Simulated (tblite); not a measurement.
**IPEA1-xTB run of CH3AuS (SMILES C[S][Au])**

Aim: the energy difference between two shapes of CH3AuS at IPEA1-xTB, from 2 runs. The job is set up through a Python script.

The calculation is run with tblite 0.8.0.

4 further runs of the same task are left out: 4 set aside as unsound or not needed.

### Step 1. The molecule

The species is CH3AuS (6 atoms), meant as a singlet with charge 0. SMILES: `C[S][Au]`. The shape is that of a PBE0-D4/def2-TZVP optimisation.

Bond lengths: C1–S2 1.808 Å, S2–Au3 2.237 Å, C1–H4 1.093 Å, C1–H5 1.089 Å, C1–H6 1.089 Å. Angles: C1–S2–Au3 104.1°, S2–C1–H4 104.9°, S2–C1–H5 112.1°, S2–C1–H6 112.1°, H4–C1–H5 108.6°, H4–C1–H6 108.6°, H5–C1–H6 110.4°.

### Step 2. Energy and one-electron properties at IPEA1-xTB

xtb_job.py

```python
# IPEA1-xTB single point with population analysis
import json
import numpy as np
from tblite.interface import Calculator

symbols = ["C", "S", "Au", "H", "H", "H"]
numbers = np.array([6, 16, 79, 1, 1, 1])
positions = np.array([  # bohr
    [-0.687482, 0.706569, -0.586193],
    [0.058015, -2.552831, 0.121131],
    [3.399995, -2.308867, 2.699096],
    [-2.320962, 0.615484, -1.848152],
    [0.848865, 1.656156, -1.571118],
    [-1.218873, 1.762359, 1.097742],
])

calculator = Calculator("IPEA1-xTB", numbers, positions, charge=0, uhf=0)
calculator.set("verbosity", 0)
calculator.add("bond-orders")
calculator.add("molecular-multipoles")
result = calculator.singlepoint()

thr = 0.1
print(f"Energy: {result.get('energy') * 27.211386:.8f} eV")
eps = np.atleast_2d(result.get("orbital-energies")) * 27.211386
occ = np.atleast_2d(result.get("orbital-occupations"))
filled = occ.sum(axis=0) if eps.shape[0] == 1 else occ[0]
homo = np.nonzero(filled > 0.5)[0].max()
print("  MO   occupation   energy/eV")
for i in range(max(0, homo - 4), min(eps.shape[1], homo + 5)):
    print(f"{i + 1:4d} {filled[i]:10.4f} {eps[0, i]:12.4f}")
mu = result.get("dipole") * 2.541746
print(f"dipole: {np.linalg.norm(mu):.4f} D, components " + " ".join(f"{c:.4f}" for c in mu))
q = result.get("charges")
print("atom     charge    atomic energy/Eh")
for i, (s, e) in enumerate(zip(symbols, result.get("energies"))):
    print(f"{s:<2}{i + 1:<3} {q[i]:9.4f} {e:14.6f}")
bo = result.get("bond-orders")
bo = bo[..., 0] if bo.ndim == 3 else bo
print("Bond orders above {}:".format(thr))
for i in range(len(symbols)):
    for k in range(i):
        if bo[i, k] > thr:
            print(f"  {symbols[k]}{k + 1}-{symbols[i]}{i + 1}  {bo[i, k]:.3f}")
print("traceless quadrupole (xx xy yy xz yz zz, e bohr^2):", np.round(result.get("quadrupole"), 4))
out = {k: np.asarray(result.get(k)).tolist() for k in ("energy", "gradient", "charges", "dipole", "orbital-energies", "orbital-occupations", "bond-orders", "energies", "quadrupole")}
out.update(symbols=symbols, positions=(positions * 0.529177210903).tolist())
json.dump(out, open("results.json", "w"))
```

The run is started by

```bash
$ python xtb_job.py
```

The program printed:

```text
Energy: -324.83930110 eV
  MO   occupation   energy/eV
   8     2.0000     -12.1452
   9     2.0000     -12.1451
  10     2.0000     -12.0450
  11     2.0000     -11.1764
  12     2.0000     -10.9444
  13     0.0000      -8.8444
  14     0.0000      -6.4265
  15     0.0000      -5.3033
  16     0.0000      -4.9909
dipole: 3.2862 D, components 2.2672 1.6758 1.6885
atom     charge    atomic energy/Eh
C 1     -0.0356      -2.408457
S 2     -0.1967      -3.823094
Au3      0.0847      -4.072314
H 4      0.0569      -0.540501
H 5      0.0454      -0.546632
H 6      0.0454      -0.546626
Bond orders above 0.1:
  C1-S2  1.013
  S2-Au3  1.294
  C1-H4  0.976
  C1-H5  0.987
  C1-H6  0.987
traceless quadrupole (xx xy yy xz yz zz, e bohr^2): [ 4.518  -5.2672 -5.5489 11.9581 -3.9561  1.0309]
```

Run time: 0.2 s. Hardware: 1 thread of Arm Neoverse V2, shared host.

Atomic charges (e):

```tsv
atom	Mulliken
C1	-0.036
S2	-0.197
Au3	+0.085
H4	+0.057
H5	+0.045
H6	+0.045
```

### Step 3. The distorted shape at the same level

script.py

```python
import json
import numpy as np
from tblite.interface import Calculator

symbols = ["C", "S", "Au", "H", "H", "H"]
numbers = np.array([6, 16, 79, 1, 1, 1])
positions = np.array([
    [-0.335623, 0.279612, -0.380111],
    [0.077936, -1.359696, 0.042267],
    [1.736868, -1.302599, 1.473230],
    [-1.250768, 0.265095, -1.010430],
    [0.444022, 0.879754, -0.805110],
    [-0.702208, 1.003179, 0.588754],
]) / 0.52917721

def energy(solvent=None):
    calc = Calculator("IPEA1-xTB", numbers, positions, charge=0, uhf=0)
    calc.set("verbosity", 0)
    if solvent:
        calc.add("alpb-solvation", solvent)
    return calc.singlepoint()

sp = energy()
solvents = ["acetone", "acetonitrile", "dioxane", "chcl3", "ethylacetate", "benzaldehyde", "dmso", "hexadecane"]
runs = [energy(s) for s in solvents]
print(f"gas phase: E = {sp.get('energy'):.8f} Eh, dipole {np.linalg.norm(sp.get('dipole')) * 2.541746:.3f} D")
print("solvent          dG(solv)/eV   dipole/D")
for s, x in zip(solvents, runs):
    print(f"{s:<14} {(x.get('energy') - sp.get('energy')) * 27.211386:12.4f} {np.linalg.norm(x.get('dipole')) * 2.541746:12.3f}")
out = {k: np.asarray(sp.get(k)).tolist() for k in ("energy", "gradient", "charges", "dipole", "orbital-energies", "orbital-occupations")}
out.update(symbols=symbols, positions=(positions * 0.529177210903).tolist(), state_energies=[float(x.get("energy")) for x in runs], state_dipoles=[float(np.linalg.norm(x.get("dipole"))) for x in runs])
json.dump(out, open("results.json", "w"))
```

The run is started by

```bash
$ python script.py
```

The program printed:

```text
gas phase: E = -11.91538563 Eh, dipole 2.996 D
solvent          dG(solv)/eV   dipole/D
acetone             -0.1587        3.056
acetonitrile        -0.1342        3.137
dioxane             -0.1760        3.217
chcl3               -0.1913        3.140
ethylacetate        -0.1613        3.123
benzaldehyde        -0.1429        3.110
dmso                -0.1515        3.116
hexadecane          -0.1818        3.088
```

Wall time 0.18 s (1 thread of Arm Neoverse V2, shared host).

Atomic charges (e):

```tsv
atom	Mulliken
C1	-0.027
S2	-0.182
Au3	+0.089
H4	+0.056
H5	+0.044
H6	+0.020
```

### Step 4. Results

Level: IPEA1-xTB.

```
                                 quantity         value
                first shape: total energy  -11.93762 Eh
               first shape: dipole moment        3.29 D
                 first shape: HOMO energy     -10.94 eV
                 first shape: LUMO energy      -8.84 eV
               first shape: HOMO–LUMO gap       2.10 eV
    first shape: largest force on an atom    0.613 eV/Å
            distorted shape: total energy  -11.91539 Eh
           distorted shape: dipole moment        3.00 D
             distorted shape: HOMO energy     -10.90 eV
             distorted shape: LUMO energy      -8.75 eV
           distorted shape: HOMO–LUMO gap       2.14 eV
distorted shape: largest force on an atom    6.216 eV/Å
   energy change with the atoms displaced      0.605 eV
```

In words: With the atoms displaced the energy rises by 0.61 eV (58.4 kJ/mol). The first shape isn't relaxed at this level, so the change isn't measured from a minimum. The largest force (first shape) is 0.61 eV/Å: the shape isn't a stationary point for this species at this level.
